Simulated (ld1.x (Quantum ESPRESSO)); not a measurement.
**Pseudopotential generation for F: TM, LDA (PW92)**

Task: generate the file, and judge it by its errors in other configurations, its logarithmic derivatives, its ghosts and its cutoff.

The numbers are computed with ld1.x (Quantum ESPRESSO) 7.5 (LDA (PW92), scalar-relativistic, spin-unpolarised reference atom).

## (1) Starting point

Typed settings, in words:

- element: fluorine (F, Z = 9)
- type: norm-conserving Troullier–Martins (Kleinman–Bylander form)
- frozen core: [He]
- valence charge: 7
- reference configuration: 2s2 2p5
- partial waves: 2s (bound): rc 0.75 bohr; 2p (bound): rc 0.90 bohr; 3d channel at 0.2 Ry: rc 0.75 bohr
- local potential: all-electron potential smoothed inside 0.70 bohr (lloc = -2)
- core correction: not asked for

## (2) Generating the potential

F.in reads:

```
 &input
   title='F', zed=9., rel=1, dft='PW', iswitch=3,
   config='[He] 2s2 2p5 3d-2',
   nld=3, rlderiv=1.00, eminld=-4.0, emaxld=5.0, deld=0.02
 /
 &inputp
   pseudotype=2, tm=.true., lloc=-2, rcloc=0.70,
   nlcc=.false.,
   file_pseudopw='F.UPF', file_wfcaegen='ae.wfc', file_wfcncgen='nc.wfc', file_beta='beta', file_chi='chi'
 /
3
2S  1  0   2.00   0.00  0.75  0.75  0.0
2P  2  1   5.00   0.00  0.90  0.90  0.0
3D  3  2  -2.00   0.20  0.75  0.75  0.0
 &test
   configts(1)='2s2 2p5'
 /
```

Launch:

```bash
$ ld1.x < F.in > F.out
```

Output in F.out (without the banner and most projector matrices):

```text
     Program LD1 v.7.5
     --------------------------- All-electron run ----------------------------

     F
     scalar relativistic calculation

     atomic number is  9.00
     dft =PW   lsd =0 sic =0 latt =0  beta=0.20 tr2=1.0E-14
     Exchange-correlation= PW
                           (   1   4   0   0   0   0   0)
     mesh =1105 r(mesh) =  99.76081 a.u. xmin = -7.00 dx = 0.01250
     1 Ry =  13.60569312 eV, c = 137.03599908

     n l     nl                  e(Ry)          e(Ha)          e(eV)
     1 0     1S 1( 2.00)       -48.4315       -24.2158      -658.9448
     2 0     2S 1( 2.00)        -2.1792        -1.0896       -29.6490
     2 1     2P 1( 5.00)        -0.8302        -0.4151       -11.2953

     final scf error:  5.0E-15 reached in  40 iterations

     Etot =    -198.377594 Ry,     -99.188797 Ha,   -2699.064669 eV

     Ekin =     197.872565 Ry,      98.936283 Ha,    2692.193401 eV
     Encl =    -476.135291 Ry,    -238.067645 Ha,   -6478.150648 eV
     Eh   =      99.142751 Ry,      49.571376 Ha,    1348.905851 eV
     Exc  =     -19.257620 Ry,      -9.628810 Ha,    -262.013274 eV

     normalization and overlap integrals

     s(1S/1S) =  1.000000  <r> =   0.1772  <r2> =    0.0424  r(max) =   0.1154
     s(2S/2S) =  1.000000  <r> =   1.0100  <r2> =    1.2456  r(max) =   0.7713
     s(2P/2P) =  1.000000  <r> =   1.1044  <r2> =    1.6353  r(max) =   0.7066

     ------------------------ End of All-electron run ------------------------

     --------------------- Generating NC pseudopotential ---------------------

      Generating local potential from pseudized AE potential:
      Matching radius rcloc =   0.7000
      Enforcing V''(0)=0 (lloc=-2)

      Local pseudo, rcloc= 0.707 Estimated cut-off energy=    60.15 Ry

      Wfc   2S  rcut= 0.743  Using Troullier-Martins method

      Wfc   2P  rcut= 0.907  Using Troullier-Martins method

      Wfc   3D  rcut= 0.743  Using Troullier-Martins method

     ------------------- End of pseudopotential generation -------------------

     [... the all-electron block is printed once more ...]


     Computing logarithmic derivative in   0.99655
     Computing logarithmic derivative in   0.99655
     Computing the partial wave expansion
     R is outside the sphere for l=    0 j= 0.00
     R is outside the sphere for l=    1 j= 0.00
     R is outside the sphere for l=    2 j= 0.00

     ---------------------- Testing the pseudopotential ----------------------

     F
     scalar relativistic calculation

     atomic number is  9.00   valence charge is  7.00
     dft =PW   lsd =0 sic =0 latt =0  beta=0.20 tr2=1.0E-14
     mesh =1105 r(mesh) =  99.76081 xmin = -7.00 dx = 0.01250

     n l     nl             e AE (Ry)        e PS (Ry)    De AE-PS (Ry)
     1 0     2S   1( 2.00)       -2.17916       -2.17923        0.00006
     2 1     2P   1( 5.00)       -0.83019       -0.83021        0.00002

     eps = 1.2E-15  iter =  6

     Etot =    -198.377594 Ry,     -99.188797 Ha,   -2699.064669 eV
     Etotps =   -48.049332 Ry,     -24.024666 Ha,    -653.744467 eV

     Ekin =      36.073172 Ry,      18.036586 Ha,     490.800507 eV
     Encl =    -112.285910 Ry,     -56.142955 Ha,   -1527.727631 eV
     Ehrt =      42.267652 Ry,      21.133826 Ha,     575.080701 eV
     Ecxc =      -8.730004 Ry,      -4.365002 Ha,    -118.777750 eV
     Epseu=      -5.374242 Ry,      -2.687121 Ha,     -73.120293 eV

     ---------------------- End of pseudopotential test ----------------------
```

It took 2 s on 1 thread of Intel Xeon Platinum 8488C, shared host. This counts the later configuration tests of the new file too.

All-electron and pseudo partial waves u(r) = r·R(r), from the program's wave files:

```tsv
r (bohr)	2s AE	2s PS	2p AE	2p PS
0.045	-0.3610	0.0521	0.0356	0.0171
0.090	-0.4526	0.1057	0.1175	0.0670
0.135	-0.3928	0.1622	0.2201	0.1451
0.180	-0.2536	0.2232	0.3283	0.2447
0.225	-0.0791	0.2900	0.4329	0.3571
0.270	0.1040	0.3636	0.5289	0.4728
0.315	0.2799	0.4443	0.6139	0.5830
0.360	0.4400	0.5311	0.6868	0.6806
0.405	0.5800	0.6215	0.7476	0.7608
0.450	0.6984	0.7115	0.7969	0.8219
0.495	0.7954	0.7958	0.8354	0.8646
0.540	0.8722	0.8695	0.8643	0.8914
0.585	0.9306	0.9287	0.8845	0.9060
0.630	0.9726	0.9720	0.8971	0.9117
0.675	1.0003	1.0002	0.9033	0.9116
0.720	1.0157	1.0157	0.9039	0.9077
0.765	1.0207	1.0207	0.8999	0.9011
0.810	1.0170	1.0170	0.8919	0.8922
0.855	1.0060	1.0060	0.8807	0.8807
0.900	0.9893	0.9893	0.8669	0.8669
0.945	0.9679	0.9679	0.8510	0.8510
0.990	0.9428	0.9428	0.8334	0.8334
1.035	0.9149	0.9149	0.8145	0.8145
1.080	0.8850	0.8850	0.7946	0.7946
1.125	0.8536	0.8536	0.7740	0.7740
1.170	0.8212	0.8212	0.7529	0.7529
```

## (3) Configuration tests

F.test.in reads:

```
 &input
   title='F', zed=9., rel=1, dft='PW', iswitch=2,
   config='[He] 2s2 2p5 3d-2'
 /
 &test
   file_pseudo='F.UPF', nconf=10,
   configts(1)='2s2 2p5',
   configts(2)='2s2 2p4',
   configts(3)='2s2 2p3',
   configts(4)='2s2 2p2',
   configts(5)='2s2 2p1',
   configts(6)='2s2 2p4.5',
   configts(7)='2s2 2p5.3',
   configts(8)='2s1 2p6',
   configts(9)='2s2 2p5', lsdts(9)=1,
   configts(10)='2s2 2p4', lsdts(10)=1
 /
```

Launch:

```bash
$ ld1.x < F.test.in > F.test.out
```

F.test.out, the pseudopotential blocks:

```text
     ---------------------- Testing the pseudopotential ----------------------

     F
     scalar relativistic calculation

     atomic number is  9.00   valence charge is  7.00
     dft =PW   lsd =0 sic =0 latt =0  beta=0.20 tr2=1.0E-14
     mesh =1105 r(mesh) =  99.76081 xmin = -7.00 dx = 0.01250

     n l     nl             e AE (Ry)        e PS (Ry)    De AE-PS (Ry)
     1 0     2S   1( 2.00)       -2.17916       -2.17923        0.00006
     2 1     2P   1( 5.00)       -0.83019       -0.83021        0.00002

     eps = 6.3E-15  iter =  4

     Etot =    -198.377594 Ry,     -99.188797 Ha,   -2699.064669 eV
     Etotps =   -48.049332 Ry,     -24.024666 Ha,    -653.744467 eV

     Ekin =      36.073172 Ry,      18.036586 Ha,     490.800503 eV
     Encl =    -112.285910 Ry,     -56.142955 Ha,   -1527.727627 eV
     Ehrt =      42.267652 Ry,      21.133826 Ha,     575.080699 eV
     Ecxc =      -8.730004 Ry,      -4.365002 Ha,    -118.777749 eV
     Epseu=      -5.374242 Ry,      -2.687121 Ha,     -73.120293 eV

     ---------------------- End of pseudopotential test ----------------------

     ---------------------- Testing the pseudopotential ----------------------

     F
     [...]
     n l     nl             e AE (Ry)        e PS (Ry)    De AE-PS (Ry)
     1 0     2S   1( 2.00)       -3.46006       -3.46064        0.00058
     2 1     2P   1( 4.00)       -2.09172       -2.09111       -0.00061

     eps = 1.7E-15  iter =  9

     Etot =    -196.940115 Ry,     -98.470057 Ha,   -2679.506764 eV
     Etotps =   -46.611927 Ry,     -23.305964 Ha,    -634.187581 eV
     dEtot_ae =       1.437480 Ry
     dEtot_ps =       1.437405 Ry,   Delta E=       0.000075 Ry

     [...]
     ---------------------- End of pseudopotential test ----------------------

     ---------------------- Testing the pseudopotential ----------------------

     F
     [...]
     n l     nl             e AE (Ry)        e PS (Ry)    De AE-PS (Ry)
     1 0     2S   1( 2.00)       -4.96952       -4.96940       -0.00012
     2 1     2P   1( 3.00)       -3.61028       -3.60588       -0.00440

     eps = 2.4E-16  iter =  7

     Etot =    -194.109079 Ry,     -97.054540 Ha,   -2640.988564 eV
     Etotps =   -43.782842 Ry,     -21.891421 Ha,    -595.695910 eV
     dEtot_ae =       4.268515 Ry
     dEtot_ps =       4.266490 Ry,   Delta E=       0.002025 Ry

     [...]
     ---------------------- End of pseudopotential test ----------------------

     ---------------------- Testing the pseudopotential ----------------------

     F
     [...]
     n l     nl             e AE (Ry)        e PS (Ry)    De AE-PS (Ry)
     1 0     2S   1( 2.00)       -6.67111       -6.66622       -0.00489
     2 1     2P   1( 2.00)       -5.35437       -5.33811       -0.01626  !

     eps = 5.6E-19  iter =  7

     Etot =    -189.644761 Ry,     -94.822381 Ha,   -2580.248426 eV
     Etotps =   -39.327715 Ry,     -19.663858 Ha,    -535.080824 eV
     dEtot_ae =       8.732833 Ry
     dEtot_ps =       8.721617 Ry,   Delta E=       0.011216 Ry

     [...]
     ---------------------- End of pseudopotential test ----------------------

     ---------------------- Testing the pseudopotential ----------------------

     F
     [...]
     n l     nl             e AE (Ry)        e PS (Ry)    De AE-PS (Ry)
     1 0     2S   1( 2.00)       -8.54051       -8.52152       -0.01899  !
     2 1     2P   1( 1.00)       -7.30165       -7.25656       -0.04509  !

     eps = 9.0E-15  iter =  9

     Etot =    -183.332949 Ry,     -91.666474 Ha,   -2494.371840 eV
     Etotps =   -33.044418 Ry,     -16.522209 Ha,    -449.592211 eV
     dEtot_ae =      15.044645 Ry
     dEtot_ps =      15.004914 Ry,   Delta E=       0.039731 Ry

     [...]
     ---------------------- End of pseudopotential test ----------------------

     ---------------------- Testing the pseudopotential ----------------------

     F
     [...]
     n l     nl             e AE (Ry)        e PS (Ry)    De AE-PS (Ry)
     1 0     2S   1( 2.00)       -2.78764       -2.78801        0.00036
     2 1     2P   1( 4.50)       -1.42591       -1.42581       -0.00010

     eps = 5.0E-15  iter = 11

     Etot =    -197.816709 Ry,     -98.908354 Ha,   -2691.433431 eV
     Etotps =   -47.488415 Ry,     -23.744208 Ha,    -646.112802 eV
     dEtot_ae =       0.560886 Ry
     dEtot_ps =       0.560917 Ry,   Delta E=      -0.000031 Ry

     [...]
     ---------------------- End of pseudopotential test ----------------------

     ---------------------- Testing the pseudopotential ----------------------

     F
     [...]
     n l     nl             e AE (Ry)        e PS (Ry)    De AE-PS (Ry)
     1 0     2S   1( 2.00)       -1.84976       -1.84967       -0.00009
     2 1     2P   1( 5.30)       -0.51071       -0.51073        0.00001

     eps = 5.2E-16  iter = 13

     Etot =    -198.577940 Ry,     -99.288970 Ha,   -2701.790515 eV
     Etotps =   -48.249703 Ry,     -24.124851 Ha,    -656.470646 eV
     dEtot_ae =      -0.200346 Ry
     dEtot_ps =      -0.200370 Ry,   Delta E=       0.000024 Ry

     [...]
     ---------------------- End of pseudopotential test ----------------------

     ---------------------- Testing the pseudopotential ----------------------

     F
     [...]
     n l     nl             e AE (Ry)        e PS (Ry)    De AE-PS (Ry)
     1 0     2S   1( 1.00)       -2.21471       -2.21260       -0.00211
     2 1     2P   1( 6.00)       -0.86015       -0.86056        0.00041

     eps = 6.0E-15  iter = 12

     Etot =    -197.025824 Ry,     -98.512912 Ha,   -2680.672904 eV
     Etotps =   -46.698800 Ry,     -23.349400 Ha,    -635.369539 eV
     dEtot_ae =       1.351770 Ry
     dEtot_ps =       1.350532 Ry,   Delta E=       0.001237 Ry

     [...]
     ---------------------- End of pseudopotential test ----------------------

     ---------------------- Testing the pseudopotential ----------------------

     F
     [...]
     n l     nl             e AE (Ry)        e PS (Ry)    De AE-PS (Ry)
     1 0     2S   1( 1.00)       -2.23352       -2.23816        0.00465
     2 1     2P   1( 3.00)       -0.88314       -0.88784        0.00470
     1 0     2S   2( 1.00)       -2.11374       -2.10828       -0.00546  !
     2 1     2P   2( 2.00)       -0.76702       -0.76137       -0.00566  !

     eps = 6.9E-15  iter = 15

     Etot =    -198.406610 Ry,     -99.203305 Ha,   -2699.459451 eV
     Etotps =   -48.080934 Ry,     -24.040467 Ha,    -654.174433 eV
     dEtot_ae =      -0.029016 Ry
     dEtot_ps =      -0.031602 Ry,   Delta E=       0.002586 Ry

     [...]
     ---------------------- End of pseudopotential test ----------------------

     ---------------------- Testing the pseudopotential ----------------------

     F
     [...]
     n l     nl             e AE (Ry)        e PS (Ry)    De AE-PS (Ry)
     1 0     2S   1( 1.00)       -3.57113       -3.58057        0.00943  !
     2 1     2P   1( 3.00)       -2.20563       -2.21462        0.00899  !
     1 0     2S   2( 1.00)       -3.29539       -3.28072       -0.01467  !
     2 1     2P   2( 1.00)       -1.92429       -1.90636       -0.01793  !

     eps = 7.8E-15  iter = 13

     Etot =    -197.080076 Ry,     -98.540038 Ha,   -2681.411028 eV
     Etotps =   -46.765208 Ry,     -23.382604 Ha,    -636.273069 eV
     dEtot_ae =       1.297519 Ry
     dEtot_ps =       1.284124 Ry,   Delta E=       0.013395 Ry

     [...]
     ---------------------- End of pseudopotential test ----------------------
```

Excitation and ionisation energies from 2s2 2p5, with the error of the potential. Spin-polarised rows fill open shells by Hund's rule and count from the unpolarised reference.

```tsv
valence configuration	charge	ΔE all-electron (eV)	error AE − PS (meV)
2s2 2p4	+1	19.558	+1.0
2s2 2p3	+2	58.076	+28
2s2 2p2	+3	118.816	+153
2s2 2p1	+4	204.693	+541
2s2 2p4.5	+0.5	7.631	-0.4
2s2 2p5.3	-0.3	-2.726	+0.3
2s1 2p6	0	18.392	+17
2s2 2p5 (spin-polarised)	0	-0.395	+35
2s2 2p4 (spin-polarised)	+1	17.654	+182
```

## (4) Logarithmic derivatives

Taken from the files of the generation run. The phase is arctan(r·u′/u) with u = r·R, unwrapped, with energies in Ry. A pole is an energy at which the radial function vanishes at the test radius. The pseudo phase is shifted by a multiple of π to meet the all-electron one at the reference energy. Levels narrower than the energy grid can be missing from the poles. The last column is the largest difference on the grid between −1 and +1 Ry.

| channel | radius (bohr) | reference (Ry) | poles AE | poles PS | window around the reference with phases within 0.05 rad (Ry) | largest difference near zero (rad) |
| --- | --- | --- | --- | --- | --- | --- |
| s | 1.00 | -2.18 | none | none | the whole range | 0.002 |
| p | 1.00 | -0.83 | 4.49 | 4.56 | the whole range | 0.001 |
| d | 1.00 | 0.20 | none | none | the whole range | 0.000 |

Phases (rad) along the scan:

```tsv
E (Ry)	s AE	s PS	p AE	p PS
-4.00	0.317	0.315	0.851	0.852
-3.52	0.106	0.105	0.764	0.765
-3.04	-0.133	-0.134	0.649	0.650
-2.56	-0.378	-0.378	0.495	0.496
-2.08	-0.603	-0.603	0.290	0.291
-1.60	-0.791	-0.791	0.028	0.028
-1.12	-0.942	-0.943	-0.273	-0.273
-0.64	-1.061	-1.062	-0.565	-0.565
-0.16	-1.155	-1.156	-0.808	-0.808
0.32	-1.230	-1.232	-0.995	-0.995
0.80	-1.292	-1.293	-1.135	-1.134
1.28	-1.342	-1.344	-1.241	-1.239
1.76	-1.384	-1.387	-1.322	-1.320
2.24	-1.421	-1.423	-1.386	-1.384
2.72	-1.452	-1.455	-1.438	-1.436
3.20	-1.479	-1.482	-1.482	-1.479
3.68	-1.504	-1.507	-1.519	-1.516
4.16	-1.525	-1.530	-1.551	-1.547
4.64	-1.545	-1.550	-1.580	-1.575
```

## (5) Cutoff and ghost test in a Bessel basis

This step uses the generator's waves and projectors in a separate script. Basis: spherical Bessel functions vanishing at 20 bohr, q² up to the cutoff; potential fixed at the reference.

All-electron valence levels (Ry): 2s -2.1792, 2p -0.8302. The lowest levels of each channel (Ry) by cutoff; the last column sums, over occupied levels, occupation times the distance from the level at 400 Ry. A positive value at high cutoff is not a bound level.

```tsv
cutoff (Ry)	s #1	p #1	d #1	f #1	Σ f·Δε (mRy)
8	-1.9009	-0.0103	0.0809	0.1213	4655.8
21	-1.9786	-0.2008	0.0809	0.1213	3548.0
50	-2.1132	-0.5751	0.0809	0.1213	1407.4
90	-2.1724	-0.7878	0.0809	0.1213	225.5
160	-2.1758	-0.8297	0.0809	0.1213	9.3
180	-2.1769	-0.8297	0.0809	0.1213	6.9
260	-2.1790	-0.8301	0.0809	0.1213	0.7
350	-2.1791	-0.8302	0.0809	0.1213	0.1
400	-2.1792	-0.8302	0.0809	0.1213	0.0
```

The sum stays within 10 mRy from 160 Ry and within 1 mRy from 260 Ry. The sum leaves out empty levels, which can need more. Ghost test: no level below the all-electron spectrum of its channel (s, p, d, f tested).

## (6) Outcome

```
                                                quantity                  value
               cutoffs for 10 and 1 mRy, occupied levels      160 Ry and 260 Ry
                                            bound ghosts             none found
         largest test error (AE − PS), unpolarised tests  +541 meV, for 2s2 2p1
largest phase difference near zero energy, channels read              0.002 rad
```

By total energies transferability is fair for so large an energy: the largest error is 541 meV on 204.7 eV, for 2s2 2p1. The potential is very hard: the looser tolerance needs 160 Ry. The slowest occupied level is 2s: taken alone it needs 230 Ry to come within 1 mRy, against 160 Ry for 2p. It is free of bound ghosts as far as tested. Near zero energy the phases of the channels with partial waves agree within 0.002 rad. These are tests on the free atom; a crystal test is still owed.
